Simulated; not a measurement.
# LiInC3N3: from a guess to a relaxed structure, part 3 of 4

The task: take a trial cell of LiInC3N3 to zero force and stress.

DFT PBE, scalar-relativistic, plane waves, PAW.

## (5) Spin check on a coarse mesh

The input, input.yaml:

```yaml
crystal:
  lattice:
    - [0.0, 5.7285046375, 5.7285046375]
    - [5.7285046375, 0.0, 5.7285046375]
    - [5.7285046375, 5.7285046375, 0.0]
  atoms:
    - { symbol: Li, position: [0.25, 0.25, 0.25] }
    - { symbol: Li, position: [0.75, 0.75, 0.75] }
    - { symbol: In, position: [0.0, 0.0, 0.0] }
    - { symbol: In, position: [0.5, 0.5, 0.5] }
    - { symbol: C, position: [0.7949768509, 0.2050231491, 0.2050231491], spin: 1.0 }
    - { symbol: C, position: [0.2050231491, 0.7949768509, 0.2050231491], spin: 1.0 }
    - { symbol: C, position: [0.2050231491, 0.2050231491, 0.7949768509], spin: 1.0 }
    - { symbol: C, position: [0.2050231491, 0.7949768509, 0.7949768509], spin: 1.0 }
    - { symbol: C, position: [0.7949768509, 0.2050231491, 0.7949768509], spin: 1.0 }
    - { symbol: C, position: [0.7949768509, 0.7949768509, 0.2050231491], spin: 1.0 }
    - { symbol: "N", position: [0.6931574601, 0.3068425399, 0.3068425399], spin: 1.0 }
    - { symbol: "N", position: [0.3068425399, 0.6931574601, 0.3068425399], spin: 1.0 }
    - { symbol: "N", position: [0.3068425399, 0.3068425399, 0.6931574601], spin: 1.0 }
    - { symbol: "N", position: [0.3068425399, 0.6931574601, 0.6931574601], spin: 1.0 }
    - { symbol: "N", position: [0.6931574601, 0.3068425399, 0.6931574601], spin: 1.0 }
    - { symbol: "N", position: [0.6931574601, 0.6931574601, 0.3068425399], spin: 1.0 }
basis:
  ecutwfc: 420
kpoints:
  mp_grid: { grid: [4, 4, 4] }
hamiltonian:
  xc: pbe
scf:
  occupations: { method: gaussian, width: 0.1 }
  lower_state_search: "off"
output:
  forces: true
  stress: true
  eigenvalues: true
  populations: true
magnetization:
  spin_polarized: true
```

Command:

```bash
$ dft run input.yaml --threads 1 --pin off --max-ram 2560MiB --backend cpu --events-out ev --progress --plain --runs-dir out
```

The log of the run:

```text
[... 53 lines left out ...]
SCF 1 converged in 17 iterations: F = -15405.473718 eV  dr2 = 2.25e-9
SCF converged after 17 iterations
Magnetization: 1.5621 μB (43.7810 up, 42.2190 down)
Absolute magnetization: 1.5783 μB (∫|ρ↑−ρ↓|, with the PAW one-centre terms)
Spin contamination: 0.0094 ħ² per cell (⟨S²⟩ above its minimum at these occupations)
Per-site moments (μB) at R_I (Å): [(0.3530647616468343, 1.6843651946172997), (0.35306476164683404, 1.6843651946172988), (0.0064943323120265645, 0.968942749841718), (0.002738349000868659, 0.9128653099092214), (1.3915471832542155e-5, 0.4812001032178105), (1.3915471832520555e-5, 0.4812001032178105), (1.3915471832526332e-5, 0.4812001032178105), (1.391547183253272e-5, 0.48120010321781065), (1.391547183252793e-5, 0.48120010321781065), (1.3915471832550639e-5, 0.48120010321781065), (0.015616191835622763, 0.4812001032178105), (0.015616191835622757, 0.4812001032178105), (0.015616191835622758, 0.4812001032178105), (0.015616191835622757, 0.48120010321781065), (0.015616191835622758, 0.48120010321781065), (0.01561619183562275, 0.48120010321781065)]
Free energy (F): -15405.473718 eV
Harris-Foulkes:  -15405.473718 eV  (|F-HF|=1.31e-9)
Internal energy: -15405.455310 eV  (E = F + TS)
E sigma→0 (E₀):  -15405.464514 eV
Entropy (-TS):   -0.018408 eV (-1.150 meV/atom)
Fermi energy:    3.190277 eV
--- Per-component energies (eV) ---
  E_band       = -860.695531
  E_kinetic    = 1806.181484
  E_local      = -8492.948244  (includes V_loc(G=0)·N_el)
  E_nonlocal   = 1129.841178
  E_hartree    = 3251.154843
  E_xc         = -1071.013393
  E_vxc        = -1001.021623  (∫ρ·V_xc dr)
  E_paw        = -9723.352686  (= ΣΔE_a)
  E_vpaw       = -805.057911  (= ΣTr[D̂ρ^β])
  E_aug_tail   = 0.000710  (compensation charges beyond the density's cutoff)
  E_ewald      = -2305.319200
  E_smearing   = -0.018408  (= −TS)
  E_closure    = -0.000000  (closes the sum)
  Σ components = -15405.473718   (vs F -15405.473718, Δ=0.00e0)
--- Forces (eV/Å), atoms counted from 1 ---
  atom   1  Li     0.00000000     0.00000000    -0.00000000
  atom   2  Li    -0.00000000     0.00000000     0.00000000
  atom   3  In    -0.00000000    -0.00000000     0.00000000
  atom   4  In     0.00000000    -0.00000000     0.00000000
  atom   5  C     -0.06365796    -0.00000000    -0.00000000
  atom   6  C      0.00000000    -0.06365796    -0.00000000
  atom   7  C      0.00000000     0.00000000    -0.06365796
  atom   8  C      0.06365796     0.00000000    -0.00000000
  atom   9  C      0.00000000     0.06365796     0.00000000
  atom  10  C      0.00000000     0.00000000     0.06365796
  atom  11  N      0.04607074    -0.00000000    -0.00000000
  atom  12  N      0.00000000     0.04607074    -0.00000000
  atom  13  N     -0.00000000     0.00000000     0.04607074
  atom  14  N     -0.04607074     0.00000000    -0.00000000
  atom  15  N     -0.00000000    -0.04607074     0.00000000
  atom  16  N      0.00000000     0.00000000    -0.04607074
  max |Σ_I F_I| component: 4.16e-17 eV/Å
--- Stress (GPa, compression-positive) ---
        0.276975       0.000000      -0.000000
        0.000000       0.276975       0.000000
       -0.000000      -0.000000       0.276975
  P = ⅓ Tr σ = 0.2770 GPa (2.770 kbar)
--- Band table (eV; the first three rows and the last of 16) ---
  k-point 0 ↑: bands = ["-46.0749", "-46.0749", "-17.4125", "-17.2893", "-17.2893", "-17.2541", "-17.2541", "-17.2541", "-13.9995", "-13.9995", "-13.7465", "-13.7465", "-13.7465", "-13.4516", "-13.4516", "-13.2622", "-13.2622", "-13.2622", "-9.0078", "-6.9228", "-6.8673", "-6.8673", "-6.8673", "-4.9726", "-4.9726", "-3.9886", "-3.9886", "-3.9886", "-3.7866", "-3.7866", "-3.7866", "-3.3722", "-3.3722", "-3.3722", "-3.2668", "-3.2668", "-3.2668", "-2.9399", "-2.9399", "-2.9399", "-1.7488", "-1.7488", "2.2026", "3.3732", "3.4815", "3.4815", "3.4815", "3.8847", "4.1147", "4.1147", "4.1147", "5.1424", "5.1424", "5.1424", "5.3502", "5.3502", "5.3502", "5.8792", "6.0039", "6.0039", "6.0039", "6.2312", "6.2312", "6.2312", "7.2987"]
  k-point 1 ↑: bands = ["-46.0749", "-46.0749", "-17.4026", "-17.2911", "-17.2911", "-17.2648", "-17.2521", "-17.2521", "-13.9957", "-13.9957", "-13.7465", "-13.7465", "-13.7465", "-13.4572", "-13.4572", "-13.2622", "-13.2622", "-13.2622", "-8.9090", "-7.5707", "-6.7605", "-6.7605", "-6.1726", "-5.3411", "-5.3411", "-4.2857", "-3.7989", "-3.7989", "-3.6316", "-3.5857", "-3.5857", "-3.4027", "-3.3826", "-3.3826", "-3.2844", "-3.2844", "-3.2271", "-2.9852", "-2.9180", "-2.9180", "-1.8816", "-1.8816", "2.4367", "3.2029", "3.6163", "3.6163", "3.6639", "3.8173", "4.2026", "4.2026", "4.3914", "4.9974", "4.9974", "5.1149", "5.2777", "5.3885", "5.3885", "5.4255", "5.5762", "5.5762", "5.8886", "6.0064", "6.0064", "6.0841", "7.9247"]
  k-point 2 ↑: bands = ["-46.0749", "-46.0749", "-17.3908", "-17.2929", "-17.2929", "-17.2774", "-17.2504", "-17.2504", "-13.9919", "-13.9919", "-13.7464", "-13.7464", "-13.7464", "-13.4628", "-13.4628", "-13.2622", "-13.2622", "-13.2622", "-8.7702", "-7.9116", "-6.6140", "-6.6140", "-5.7645", "-5.6589", "-5.6589", "-4.5663", "-3.6835", "-3.6835", "-3.5295", "-3.5195", "-3.5195", "-3.4572", "-3.3577", "-3.3577", "-3.2544", "-3.2544", "-3.1602", "-3.0578", "-2.7977", "-2.7977", "-2.0771", "-2.0771", "2.8884", "2.9833", "3.5017", "3.8140", "3.8140", "4.0162", "4.2363", "4.2363", "4.7089", "4.8259", "4.9726", "4.9726", "5.1531", "5.1707", "5.1707", "5.5010", "5.5010", "5.5035", "5.5687", "5.6817", "5.6817", "5.8471", "9.1155"]
  k-point 7 ↓: bands = ["-45.9086", "-45.9086", "-17.3532", "-17.2747", "-17.2571", "-17.2217", "-17.2201", "-17.2201", "-13.9946", "-13.9914", "-13.7434", "-13.7434", "-13.7434", "-13.4556", "-13.4537", "-13.2566", "-13.2566", "-13.2565", "-8.7016", "-7.7151", "-6.7970", "-6.7970", "-6.3388", "-5.4765", "-4.3291", "-4.3291", "-4.2946", "-3.7838", "-3.5820", "-3.5820", "-3.4427", "-3.3323", "-3.3099", "-3.3099", "-3.2139", "-3.1028", "-3.1028", "-3.0423", "-2.8879", "-2.8879", "-2.0844", "-1.9318", "3.5956", "3.5956", "4.0897", "4.2222", "4.2222", "4.2650", "4.2916", "4.4143", "4.4143", "4.6843", "4.8214", "4.8214", "4.8959", "5.2081", "5.3286", "5.8174", "5.8207", "5.8207", "6.2029", "6.2029", "6.5666", "6.7385", "8.9339"]
--- Löwdin populations: 16 sites ---
  site symbol       q [e]    m [muB]
     0     Li      2.8054     0.6105
     1     Li      2.8054     0.6105
     2     In     12.3835     0.0237
     3     In     12.0044     0.0031
     4      C      4.0214     0.0121
     5      C      4.0214     0.0121
     6      C      4.0214     0.0121
     7      C      4.0214     0.0121
     8      C      4.0214     0.0121
     9      C      4.0214     0.0121
    10      N      5.2069     0.0343
    11      N      5.2069     0.0343
    12      N      5.2069     0.0343
    13      N      5.2069     0.0343
    14      N      5.2069     0.0343
    15      N      5.2069     0.0343
  spilling = 0.007342 (of n_electrons = 86.000000)
```

Run time: 24 s. Hardware: 1 thread of Intel Xeon 6975P-C (Granite Rapids), shared host; peak memory 0.93 GiB.

Site by site:

| atom | moment in the atom's sphere (μB) | Löwdin electrons |
| --- | --- | --- |
| Li1 | 0.35 | 2.81 |
| Li2 | 0.35 | 2.81 |
| In3 | 0.01 | 12.38 |
| In4 | 0.00 | 12.00 |
| C5 | 0.00 | 4.02 |
| C6 | 0.00 | 4.02 |
| C7 | 0.00 | 4.02 |
| C8 | 0.00 | 4.02 |
| C9 | 0.00 | 4.02 |
| C10 | 0.00 | 4.02 |
| N11 | 0.02 | 5.21 |
| N12 | 0.02 | 5.21 |
| N13 | 0.02 | 5.21 |
| N14 | 0.02 | 5.21 |
| N15 | 0.02 | 5.21 |
| N16 | 0.02 | 5.21 |

The Löwdin counts miss 0.63 of the 86 electrons, which the atomic orbitals do not span, so they are no charges.

The workflow keeps spin only above 0.25 μB on a site, so spin is kept from here on.

(Continued in part 4 of 4.)
